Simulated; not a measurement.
# HfBiO: what a guessed cell relaxes into, part 2 of 4

Where does this trial cell of HfBiO go when cell and atoms are let free?

DFT PBE, scalar-relativistic, plane waves, PAW. The steps go on from the part before.

## 3. A loose first relaxation

input.yaml

```yaml
crystal:
  lattice:
    - [3.94176569, 0.0, 0.0]
    - [0.0, 3.94176569, 0.0]
    - [0.0, 0.0, 6.54232371]
  atoms:
    - { symbol: Hf, position: [0.0, 0.5, 0.65240002] }
    - { symbol: Hf, position: [0.5, 0.0, 0.34759998] }
    - { symbol: Bi, position: [0.0, 0.5, 0.2077] }
    - { symbol: Bi, position: [0.5, 0.0, 0.7923] }
    - { symbol: O, position: [0.0, 0.0, 0.0] }
    - { symbol: O, position: [0.5, 0.5, 0.0] }
basis:
  ecutwfc: 420
kpoints:
  mp_grid: { grid: [4, 4, 4] }
hamiltonian:
  xc: pbe
scf:
  occupations: { method: gaussian, width: 0.1 }
  lower_state_search: "off"
output:
  forces: true
  stress: true
  eigenvalues: true
relax:
  adjacent_minimum: "off"
  f_tol: 0.04
  max_steps: 70
  cell: { stress_tol: 0.4 }
```

On the command line:

```
$ dft run input.yaml --threads 1 --pin off --max-ram 2560MiB --backend cpu --events-out ev --progress --plain --runs-dir out
```

The program printed:

```text
Warning: RAYON_NUM_THREADS=1 ignored (pool sized by the plan → 1); use --threads N
Engine: dft, x86_64-unknown-linux-gnu
Pseudopotentials: kind: paw
Pseudopotential: Hf, paw, valence charge 26, recommended cutoff 420 eV (normal), Hf.paw
Pseudopotential: Bi, paw, valence charge 15, recommended cutoff 420 eV (normal), Bi.paw
Pseudopotential: O, paw, valence charge 6, recommended cutoff 420 eV (normal), O.paw
Functional definition: PBE
  parameter kappa = 0.804
  parameter beta = 0.06672455060314922
  exchange = pbe_x(kappa = kappa, mu = beta*pi^2/3)
  correlation = pbe_c(beta = beta)
Crystal: 6 atoms, lattice volume = 101.651 Å³
Basis set: ecut = 420 eV, 2029 PW (Γ), exchange–correlation on 54×54×90 points (8 copies of the dense FFT grid, shifted against one another)
Bands: 57, of which v1, the nominal top of the filled ones, is band 47 counted from 1 (46 counted from 0)
Symmetry: 16 space group operations
Space group: P4/nmm (ITA 129), of the structure as read, at distance tolerance 4.7e-5 Å
k-points: 18 of 64
Non-local potential: Hf, projectors of the file, l = 0: 3, l = 1: 2, l = 2: 2, l = 3: 3
Non-local potential: Bi, projectors of the file, l = 0: 2, l = 1: 2, l = 2: 2, l = 3: 2
Non-local potential: O, projectors of the file, l = 0: 2, l = 1: 2, l = 2: 1
PAW form: soft (Blöchl's): semilocal exchange-correlation on the pseudo side does not see the compensation charge
PAW one-centre angular grid: Hf, 590 points (default); XC on 64 Gauss nodes
PAW one-centre angular grid: Bi, 590 points (default); XC on 64 Gauss nodes
PAW one-centre angular grid: O, 110 points (default); XC on 64 Gauss nodes
Initial density: superposition of atomic densities (neutral atoms: chi_scale 0, normalization atom), corrected by the library's trained network
Initial wavefunctions: pseudopotential atomic-orbital guess
Functional: x = pbe(κ = 0.804, μ = 0.2195149727645171), c = pbe(β = 0.06672455060314922)
SCF iter   1: F=—  HF=-57364.927476 eV  |F-HF|=—  |Δ(HF+E_count)|=         —  Δρ=5.80e-3  dr2=1.13e-1  ethr=1.77e-3  ⟨swp⟩=5.8  Hψ=3434  notcnv=0  defer=2
preconditioner: auto → Resta (q_TF=auto, 2.693 Å⁻¹)  ε∞=4.8  [insulator: Δε(μ)=0.189 eV  Ē_g=17.851 eV  σ=0.100 eV  W_gap=0.78  n_scr=36 (ndim 8)  ℏωp=34.9 eV  f_vac=0.000  D(μ)=2.19/eV (n_scr^D=16)  ε∞_Penn≈4.8]
SCF iter   2: F=—  HF=-57364.914141 eV  |F-HF|=—  |Δ(HF+E_count)|=   1.33e-2  Δρ=3.05e-3  dr2=2.41e-2  ethr=1.20e-4  ⟨swp⟩=1.1  Hψ=1190  notcnv=0  defer=2
SCF iter   3: F=—  HF=-57364.910396 eV  |F-HF|=—  |Δ(HF+E_count)|=   3.74e-3  Δρ=5.44e-4  dr2=3.54e-4  ethr=2.56e-5  ⟨swp⟩=2.0  Hψ=1108  notcnv=0  defer=2
SCF iter   4: F=—  HF=-57364.910339 eV  |F-HF|=—  |Δ(HF+E_count)|=   5.70e-5  Δρ=3.14e-4  dr2=8.45e-5  ethr=3.76e-7  ⟨swp⟩=2.0  Hψ=1840  notcnv=0  defer=2
SCF iter   5: F=—  HF=-57364.910288 eV  |F-HF|=—  |Δ(HF+E_count)|=   5.15e-5  Δρ=1.16e-4  dr2=1.12e-5  ethr=8.99e-8  ⟨swp⟩=2.0  Hψ=1838  notcnv=0  defer=2
SCF iter   6: F=—  HF=-57364.910227 eV  |F-HF|=—  |Δ(HF+E_count)|=   6.08e-5  Δρ=2.18e-5  dr2=4.28e-7  ethr=1.19e-8  ⟨swp⟩=2.9  Hψ=1830  notcnv=0  defer=2
SCF iter   7: F=-57364.910227 eV  HF=-57364.910227 eV  |F-HF|=1.30e-8  |Δ(HF+E_count)|=   1.20e-7  Δρ=5.17e-6  dr2=2.04e-8  ethr=1.06e-10  ⟨swp⟩=10.0  Hψ=4496  notcnv=0
SCF 1 converged in 7 iterations: F = -57364.910227 eV  dr2 = 2.04e-8
relax step   1: F+E_penalty+E_count = -57364.91022728 eV  Δ(F+E_penalty+E_count) = +0.000e0 eV  max|allowed force component| = 4.595e-1 eV/Å  Δτ_max = 0.0000 Å  P = +16.590 GPa  Ω = 101.651 Å³  (7 SCF iters, dr2 threshold 1.00e-7 eV, accepted)
[... from here on, the SCF cycles and remarks between the steps are left out ...]
relax step   2: F+E_penalty+E_count = -57365.59249710 eV  Δ(F+E_penalty+E_count) = -6.823e-1 eV  max|allowed force component| = 1.925e-1 eV/Å  Δτ_max = 0.0144 Å  P = +0.402 GPa  Ω = 114.438 Å³  energy of the carried Pulay correction = -2.006e-2 eV  (9 SCF iters, dr2 threshold 6.00e-7 eV, accepted)
relax step   3: F+E_penalty+E_count = -57365.67049777 eV  Δ(F+E_penalty+E_count) = -7.800e-2 eV  max|allowed force component| = 9.177e-2 eV/Å  Δτ_max = 0.0171 Å  P = -0.178 GPa  Ω = 115.035 Å³  energy of the carried Pulay correction = -2.094e-2 eV  (8 SCF iters, dr2 threshold 6.00e-7 eV, accepted)
relax step   4: F+E_penalty+E_count = -57365.75614862 eV  Δ(F+E_penalty+E_count) = -8.565e-2 eV  max|allowed force component| = 4.885e-1 eV/Å  Δτ_max = 0.0401 Å  P = +0.352 GPa  Ω = 114.566 Å³  energy of the carried Pulay correction = -2.025e-2 eV  (8 SCF iters, dr2 threshold 6.00e-7 eV, accepted)
relax step   5: F+E_penalty+E_count = -57366.11537458 eV  Δ(F+E_penalty+E_count) = -3.592e-1 eV  max|allowed force component| = 1.031e0 eV/Å  Δτ_max = 0.1449 Å  P = +0.910 GPa  Ω = 113.713 Å³  energy of the carried Pulay correction = -1.899e-2 eV  (8 SCF iters, dr2 threshold 6.00e-7 eV, accepted)
relax step   6: F+E_penalty+E_count = -57366.61029280 eV  Δ(F+E_penalty+E_count) = -4.949e-1 eV  max|allowed force component| = 1.433e0 eV/Å  Δτ_max = 0.1949 Å  P = +2.295 GPa  Ω = 112.661 Å³  energy of the carried Pulay correction = -1.742e-2 eV  (9 SCF iters, dr2 threshold 6.00e-7 eV, accepted)
relax step   7: F+E_penalty+E_count = -57367.37436988 eV  Δ(F+E_penalty+E_count) = -7.641e-1 eV  max|allowed force component| = 2.114e0 eV/Å  Δτ_max = 0.1953 Å  P = +0.554 GPa  Ω = 113.699 Å³  energy of the carried Pulay correction = -1.897e-2 eV  (9 SCF iters, dr2 threshold 6.00e-7 eV, accepted)
relax step   8: F+E_penalty+E_count = -57368.41550457 eV  Δ(F+E_penalty+E_count) = -1.041e0 eV  max|allowed force component| = 2.430e0 eV/Å  Δτ_max = 0.1957 Å  P = -0.272 GPa  Ω = 113.650 Å³  energy of the carried Pulay correction = -1.889e-2 eV  (8 SCF iters, dr2 threshold 6.00e-7 eV, accepted)
relax step   9: F+E_penalty+E_count = -57369.69710945 eV  Δ(F+E_penalty+E_count) = -1.282e0 eV  max|allowed force component| = 2.546e0 eV/Å  Δτ_max = 0.1930 Å  P = -0.917 GPa  Ω = 113.154 Å³  energy of the carried Pulay correction = -1.816e-2 eV  (9 SCF iters, dr2 threshold 6.00e-7 eV, accepted)
relax step  10: F+E_penalty+E_count = -57371.20699250 eV  Δ(F+E_penalty+E_count) = -1.510e0 eV  max|allowed force component| = 2.406e0 eV/Å  Δτ_max = 0.1994 Å  P = -1.785 GPa  Ω = 112.424 Å³  energy of the carried Pulay correction = -1.706e-2 eV  (9 SCF iters, dr2 threshold 6.00e-7 eV, accepted)
relax step  11: F+E_penalty+E_count = -57372.74526650 eV  Δ(F+E_penalty+E_count) = -1.538e0 eV  max|allowed force component| = 2.190e0 eV/Å  Δτ_max = 0.1949 Å  P = -1.859 GPa  Ω = 111.451 Å³  energy of the carried Pulay correction = -1.559e-2 eV  (9 SCF iters, dr2 threshold 6.00e-7 eV, accepted)
relax step  12: F+E_penalty+E_count = -57373.96682441 eV  Δ(F+E_penalty+E_count) = -1.222e0 eV  max|allowed force component| = 7.079e-1 eV/Å  Δτ_max = 0.1949 Å  P = -0.672 GPa  Ω = 109.857 Å³  energy of the carried Pulay correction = -1.315e-2 eV  (9 SCF iters, dr2 threshold 6.00e-7 eV, accepted)
relax step  13: F+E_penalty+E_count = -57374.41903679 eV  Δ(F+E_penalty+E_count) = -4.522e-1 eV  max|allowed force component| = 2.381e-1 eV/Å  Δτ_max = 0.0528 Å  P = +0.381 GPa  Ω = 108.705 Å³  energy of the carried Pulay correction = -1.137e-2 eV  (8 SCF iters, dr2 threshold 6.00e-7 eV, accepted)
relax step  14: F+E_penalty+E_count = -57374.64764673 eV  Δ(F+E_penalty+E_count) = -2.286e-1 eV  max|allowed force component| = 3.365e-1 eV/Å  Δτ_max = 0.1008 Å  P = -0.198 GPa  Ω = 108.013 Å³  energy of the carried Pulay correction = -1.029e-2 eV  (9 SCF iters, dr2 threshold 6.00e-7 eV, accepted)
relax step  15: F+E_penalty+E_count = -57374.67908022 eV  Δ(F+E_penalty+E_count) = -3.143e-2 eV  max|allowed force component| = 7.299e-1 eV/Å  Δτ_max = 0.0594 Å  P = +1.787 GPa  Ω = 108.055 Å³  energy of the carried Pulay correction = -1.035e-2 eV  (8 SCF iters, dr2 threshold 6.00e-7 eV, accepted)
relax step  16: F+E_penalty+E_count = -57374.82619288 eV  Δ(F+E_penalty+E_count) = -1.471e-1 eV  max|allowed force component| = 1.675e-1 eV/Å  Δτ_max = 0.0471 Å  P = +0.302 GPa  Ω = 108.743 Å³  energy of the carried Pulay correction = -1.143e-2 eV  (7 SCF iters, dr2 threshold 6.00e-7 eV, accepted)
relax step  17: F+E_penalty+E_count = -57374.86913818 eV  Δ(F+E_penalty+E_count) = -4.295e-2 eV  max|allowed force component| = 4.400e-1 eV/Å  Δτ_max = 0.0512 Å  P = +1.340 GPa  Ω = 109.871 Å³  energy of the carried Pulay correction = -1.317e-2 eV  (9 SCF iters, dr2 threshold 6.00e-7 eV, accepted)
relax step  18: F+E_penalty+E_count = -57374.97196057 eV  Δ(F+E_penalty+E_count) = -1.028e-1 eV  max|allowed force component| = 2.249e-1 eV/Å  Δτ_max = 0.0633 Å  P = -0.060 GPa  Ω = 112.720 Å³  energy of the carried Pulay correction = -1.751e-2 eV  (9 SCF iters, dr2 threshold 6.00e-7 eV, accepted)
relax step  19: F+E_penalty+E_count = -57374.99629715 eV  Δ(F+E_penalty+E_count) = -2.434e-2 eV  max|allowed force component| = 7.037e-1 eV/Å  Δτ_max = 0.0618 Å  P = +1.627 GPa  Ω = 113.033 Å³  energy of the carried Pulay correction = -1.797e-2 eV  (8 SCF iters, dr2 threshold 6.00e-7 eV, accepted)
relax step  20: F+E_penalty+E_count = -57374.93777588 eV  Δ(F+E_penalty+E_count) = +5.852e-2 eV  max|allowed force component| = 8.643e-1 eV/Å  Δτ_max = 0.0526 Å  P = -0.862 GPa  Ω = 113.625 Å³  energy of the carried Pulay correction = -1.886e-2 eV  (7 SCF iters, dr2 threshold 6.00e-7 eV, rejected (line search))
relax step  21: F+E_penalty+E_count = -57374.85206884 eV  Δ(F+E_penalty+E_count) = +1.442e-1 eV  max|allowed force component| = 1.776e0 eV/Å  Δτ_max = 0.0834 Å  P = -3.940 GPa  Ω = 114.412 Å³  energy of the carried Pulay correction = -2.002e-2 eV  (12 SCF iters, rejected (line search))
relax step  22: F+E_penalty+E_count = -57375.03483732 eV  Δ(F+E_penalty+E_count) = -3.854e-2 eV  max|allowed force component| = 4.046e-2 eV/Å  Δτ_max = 0.0253 Å  P = +0.036 GPa  Ω = 113.028 Å³  energy of the carried Pulay correction = -1.797e-2 eV  (11 SCF iters, accepted)
relax step  23: F+E_penalty+E_count = -57375.04092186 eV  Δ(F+E_penalty+E_count) = -6.085e-3 eV  max|allowed force component| = 2.783e-2 eV/Å  Δτ_max = 0.0098 Å  P = +0.067 GPa  Ω = 112.478 Å³  energy of the carried Pulay correction = -1.714e-2 eV  (6 SCF iters, dr2 threshold 6.00e-7 eV, accepted)
relax step  24: F+E_penalty+E_count = -57375.04137392 eV  Δ(F+E_penalty+E_count) = -4.521e-4 eV  max|allowed force component| = 5.693e-3 eV/Å  Δτ_max = 0.0026 Å  P = +0.025 GPa  Ω = 112.617 Å³  energy of the carried Pulay correction = -1.735e-2 eV  (5 SCF iters, dr2 threshold 4.01e-7 eV, accepted)
relax step  25: F+E_penalty+E_count = -57375.77881247 eV  Δ(F+E_penalty+E_count) = -7.374e-1 eV  max|allowed force component| = 5.163e-2 eV/Å  Δτ_max = 0.0000 Å  P = +6.506 GPa  Ω = 112.617 Å³  stress off target by 1.71e1 GPa  SCF on the basis re-selected at this cell (its energy is not comparable with the rows above)  (8 SCF iters)
relax step  26: F+E_penalty+E_count = -57376.14317202 eV  Δ(F+E_penalty+E_count) = -3.644e-1 eV  max|allowed force component| = 2.961e-1 eV/Å  Δτ_max = 0.0054 Å  P = +4.033 GPa  Ω = 114.991 Å³  energy of the carried Pulay correction = -4.379e-3 eV  (6 SCF iters, dr2 threshold 6.00e-7 eV, accepted)
relax step  27: F+E_penalty+E_count = -57376.39580834 eV  Δ(F+E_penalty+E_count) = -2.526e-1 eV  max|allowed force component| = 2.233e-1 eV/Å  Δτ_max = 0.0383 Å  P = +1.938 GPa  Ω = 118.485 Å³  energy of the carried Pulay correction = -1.214e-2 eV  (7 SCF iters, dr2 threshold 6.00e-7 eV, accepted)
relax step  28: F+E_penalty+E_count = -57376.51720277 eV  Δ(F+E_penalty+E_count) = -1.214e-1 eV  max|allowed force component| = 1.212e-1 eV/Å  Δτ_max = 0.0483 Å  P = +1.381 GPa  Ω = 120.800 Å³  energy of the carried Pulay correction = -1.817e-2 eV  (7 SCF iters, dr2 threshold 6.00e-7 eV, accepted)
relax step  29: F+E_penalty+E_count = -57376.53870225 eV  Δ(F+E_penalty+E_count) = -2.150e-2 eV  max|allowed force component| = 9.581e-2 eV/Å  Δτ_max = 0.0603 Å  P = -0.186 GPa  Ω = 125.502 Å³  energy of the carried Pulay correction = -3.318e-2 eV  (8 SCF iters, dr2 threshold 6.00e-7 eV, accepted)
relax step  30: F+E_penalty+E_count = -57376.54219246 eV  Δ(F+E_penalty+E_count) = -3.490e-3 eV  max|allowed force component| = 2.232e-2 eV/Å  Δτ_max = 0.0050 Å  P = +0.053 GPa  Ω = 124.946 Å³  energy of the carried Pulay correction = -3.121e-2 eV  (6 SCF iters, dr2 threshold 6.00e-7 eV, accepted)
relax step  31: F+E_penalty+E_count = -57376.62871267 eV  Δ(F+E_penalty+E_count) = -8.652e-2 eV  max|allowed force component| = 1.977e-2 eV/Å  Δτ_max = 0.0000 Å  P = +0.624 GPa  Ω = 124.946 Å³  stress off target by 1.90e0 GPa  SCF on the basis re-selected at this cell (its energy is not comparable with the rows above)  (8 SCF iters)
relax step  32: F+E_penalty+E_count = -57376.64414965 eV  Δ(F+E_penalty+E_count) = -1.544e-2 eV  max|allowed force component| = 4.264e-2 eV/Å  Δτ_max = 0.0295 Å  P = +0.294 GPa  Ω = 127.091 Å³  energy of the carried Pulay correction = -3.400e-3 eV  (7 SCF iters, dr2 threshold 6.00e-7 eV, accepted)
relax step  33: F+E_penalty+E_count = -57376.64612033 eV  Δ(F+E_penalty+E_count) = -1.971e-3 eV  max|allowed force component| = 1.384e-3 eV/Å  Δτ_max = 0.0431 Å  P = -0.025 GPa  Ω = 129.886 Å³  energy of the carried Pulay correction = -8.521e-3 eV  (7 SCF iters, dr2 threshold 6.00e-7 eV, accepted)
relax step  34: F+E_penalty+E_count = -57376.65663854 eV  Δ(F+E_penalty+E_count) = -1.052e-2 eV  max|allowed force component| = 8.052e-4 eV/Å  Δτ_max = 0.0000 Å  P = +0.005 GPa  Ω = 129.886 Å³  stress off target by 1.69e-1 GPa  SCF on the basis re-selected at this cell (its energy is not comparable with the rows above)  (6 SCF iters)
basis re-selected at this cell: Δ(F+E_penalty+E_count) = -1.052e-2 eV, ΔP = +0.030 GPa vs the last step (what re-selecting the basis moved, of the pressure what is left beyond the Pulay correction that the steps carried, after the strain that the cell walked since its last selection, with what the two solves' SCF thresholds leave and, on support functions, any second-order correction that the steps lacked; it is no measure of the basis error at this ecutwfc). This SCF's stress stands 1.69e-1 GPa from its target on what of the cell is left free (relax.cell.stress_tol is 4.00e-1 GPa) and its largest allowed force component is 8.05e-4 eV/Å (relax.f_tol is 4.00e-2 eV/Å): within both
SCF converged after 6 iterations
Free energy (F): -57376.656639 eV
Harris-Foulkes:  -57376.656639 eV  (|F-HF|=1.54e-9)
Internal energy: -57376.656639 eV  (E = F + TS)
E sigma→0 (E₀):  -57376.656639 eV
Fermi energy:    13.267002 eV
--- Per-component energies (eV) ---
  E_band       = -433.218085
  E_kinetic    = 1796.410998
  E_local      = -23939.092337  (includes V_loc(G=0)·N_el)
  E_nonlocal   = -1274.126342
  E_hartree    = 10890.801980
  E_xc         = -1048.435251
  E_vxc        = -1007.132922  (∫ρ·V_xc dr)
  E_paw        = -35495.323853  (= ΣΔE_a)
  E_vpaw       = 2209.106596  (= ΣTr[D̂ρ^β])
  E_aug_tail   = 0.004079  (compensation charges beyond the density's cutoff)
  E_ewald      = -8306.895913
  E_smearing   = -0.000000  (= −TS)
  E_closure    = 0.000000  (closes the sum)
  Σ components = -57376.656639   (vs F -57376.656639, Δ=0.00e0)
--- Forces (eV/Å), atoms counted from 1 ---
  atom   1  Hf     0.00000000     0.00000000     0.00080520
  atom   2  Hf     0.00000000     0.00000000    -0.00080520
  atom   3  Bi     0.00000000     0.00000000     0.00077030
  atom   4  Bi     0.00000000     0.00000000    -0.00077030
  atom   5  O      0.00000000     0.00000000    -0.00000000
  atom   6  O      0.00000000     0.00000000     0.00000000
  max |Σ_I F_I| component: 1.08e-19 eV/Å
--- Stress (GPa, compression-positive) ---
       -0.076269       0.000000       0.000000
        0.000000      -0.076269       0.000000
        0.000000       0.000000       0.168733
  P = ⅓ Tr σ = 0.0054 GPa (0.054 kbar)
--- Band table (eV; the first three rows and the last of 18) ---
  k-point 0: bands = ["-50.2992", "-50.2845", "-19.2052", "-18.9396", "-18.9396", "-18.8741", "-18.8452", "-18.8452", "-8.9492", "-8.9478", "-8.8324", "-8.8317", "-8.8069", "-8.8045", "-8.7870", "-8.7870", "-8.7826", "-8.7826", "-7.8431", "-6.7554", "-0.2357", "-0.2233", "-0.2233", "-0.2159", "-0.2126", "-0.2126", "-0.1965", "-0.1965", "-0.1932", "-0.1924", "-0.1862", "-0.1862", "-0.1722", "-0.0992", "1.8321", "1.9030", "5.2770", "5.3739", "5.3739", "6.1741", "8.6489", "8.6489", "9.7584", "12.3924", "14.0004", "14.3536", "14.3575", "14.6558", "14.6558", "14.7959", "14.8385", "14.8385", "15.8802", "16.4861", "16.9180", "18.5512", "18.5512"]
[... 3 lines left out ...]
--- Relaxed structure (31 steps of the walk, 29 accepted, 3 SCFs on fresh bases) ---
  F+E_penalty+E_count = -57376.65663854 eV   max|allowed force component| = 8.052e-4 eV/Å   (the final SCF, on the basis selected at the relaxed cell)
  cell:  # Å, volume = 129.8865 Å³
    - [3.5673832675164077, 1.4741491642606902e-34, 0.0]
    - [-5.032440250407184e-34, 3.5673832675164077, 0.0]
    - [0.0, 0.0, 10.206209137103299]
  atoms:
    - { symbol: Hf, position: [5.113396225765885e-36, 0.5, 0.8821813238503905] }
    - { symbol: Hf, position: [0.5, 3.414364960392824e-35, 0.11781867614960952] }
    - { symbol: Bi, position: [3.041397179695436e-34, 0.5, 0.32007561176855326] }
    - { symbol: Bi, position: [0.5, 5.036655520355876e-35, 0.6799243882314466] }
    - { symbol: O, position: [-4.111949901176936e-34, 2.567433859235643e-35, 5.745003912811711e-19] }
    - { symbol: O, position: [0.5, 0.5, 5.7450039128116995e-19] }
```

Wall time 11 min (1 thread of Intel Xeon at 2.50GHz (Skylake/Cascade Lake), shared host); peak memory 0.49 GiB.

Step by step:

| step | E - E(step 1) (eV/cell) | largest force component (eV/Å) | pressure (GPa) | volume (Å³) |
| --- | --- | --- | --- | --- |
| 1 | 0.0000 | 0.4595 | 16.59 | 101.65 |
| 2 | -0.6823 | 0.1925 | 0.40 | 114.44 |
| 3 | -0.7603 | 0.0918 | -0.18 | 115.03 |
| 4 | -0.8459 | 0.4885 | 0.35 | 114.57 |
| 5 | -1.2051 | 1.0309 | 0.91 | 113.71 |
| 6 | -1.7001 | 1.4333 | 2.29 | 112.66 |
| 7 | -2.4641 | 2.1141 | 0.55 | 113.70 |
| 8 | -3.5053 | 2.4303 | -0.27 | 113.65 |
| 9 | -4.7869 | 2.5464 | -0.92 | 113.15 |
| 10 | -6.2968 | 2.4058 | -1.78 | 112.42 |
| 11 | -7.8350 | 2.1901 | -1.86 | 111.45 |
| 12 | -9.0566 | 0.7079 | -0.67 | 109.86 |
| 13 | -9.5088 | 0.2381 | 0.38 | 108.70 |
| 14 | -9.7374 | 0.3365 | -0.20 | 108.01 |
| 15 | -9.7689 | 0.7299 | 1.79 | 108.06 |
| 16 | -9.9160 | 0.1675 | 0.30 | 108.74 |
| 17 | -9.9589 | 0.4400 | 1.34 | 109.87 |
| 18 | -10.0617 | 0.2249 | -0.06 | 112.72 |
| 19 | -10.0861 | 0.7037 | 1.63 | 113.03 |
| 20 | -10.0275 | 0.8643 | -0.86 | 113.63 |
| 21 | -9.9418 | 1.7760 | -3.94 | 114.41 |
| 22 | -10.1246 | 0.0405 | 0.04 | 113.03 |
| 23 | -10.1307 | 0.0278 | 0.07 | 112.48 |
| 24 | -10.1311 | 0.0057 | 0.02 | 112.62 |
| 25 | -10.8686 | 0.0516 | 6.51 | 112.62 |
| 26 | -11.2329 | 0.2961 | 4.03 | 114.99 |
| 27 | -11.4856 | 0.2233 | 1.94 | 118.49 |
| 28 | -11.6070 | 0.1212 | 1.38 | 120.80 |
| 29 | -11.6285 | 0.0958 | -0.19 | 125.50 |
| 30 | -11.6320 | 0.0223 | 0.05 | 124.95 |
| 31 | -11.7185 | 0.0198 | 0.62 | 124.95 |
| 32 | -11.7339 | 0.0426 | 0.29 | 127.09 |
| 33 | -11.7359 | 0.0014 | -0.02 | 129.89 |
| 34 | -11.7464 | 0.0008 | 0.01 | 129.89 |

Step 1 is the start. Steps 25, 31, 34 each repeat the geometry before them on a plane-wave basis chosen anew, so the energy can jump there without any move. Steps 20, 21 were tried and not accepted.

|  | before | after | change |
| --- | --- | --- | --- |
| a (Å) | 3.942 | 3.567 | -9.5 % |
| b (Å) | 3.942 | 3.567 | -9.5 % |
| c (Å) | 6.542 | 10.206 | +56.0 % |
| volume (Å³/atom) | 16.94 | 21.65 | +27.8 % |
| shortest distance (Å) | 2.394 | 2.151 | -10.1 % |
| space group (0.01 Å) | P4/nmm | P4/nmm | same |

The end holds layers, chains or molecules that no bond joins, and this functional has no dispersion term, so the space between them comes out too large.

Forces and stress were held to the start's 16 operations: a distortion of lower symmetry was not tested.

(Continued in part 3 of 4.)
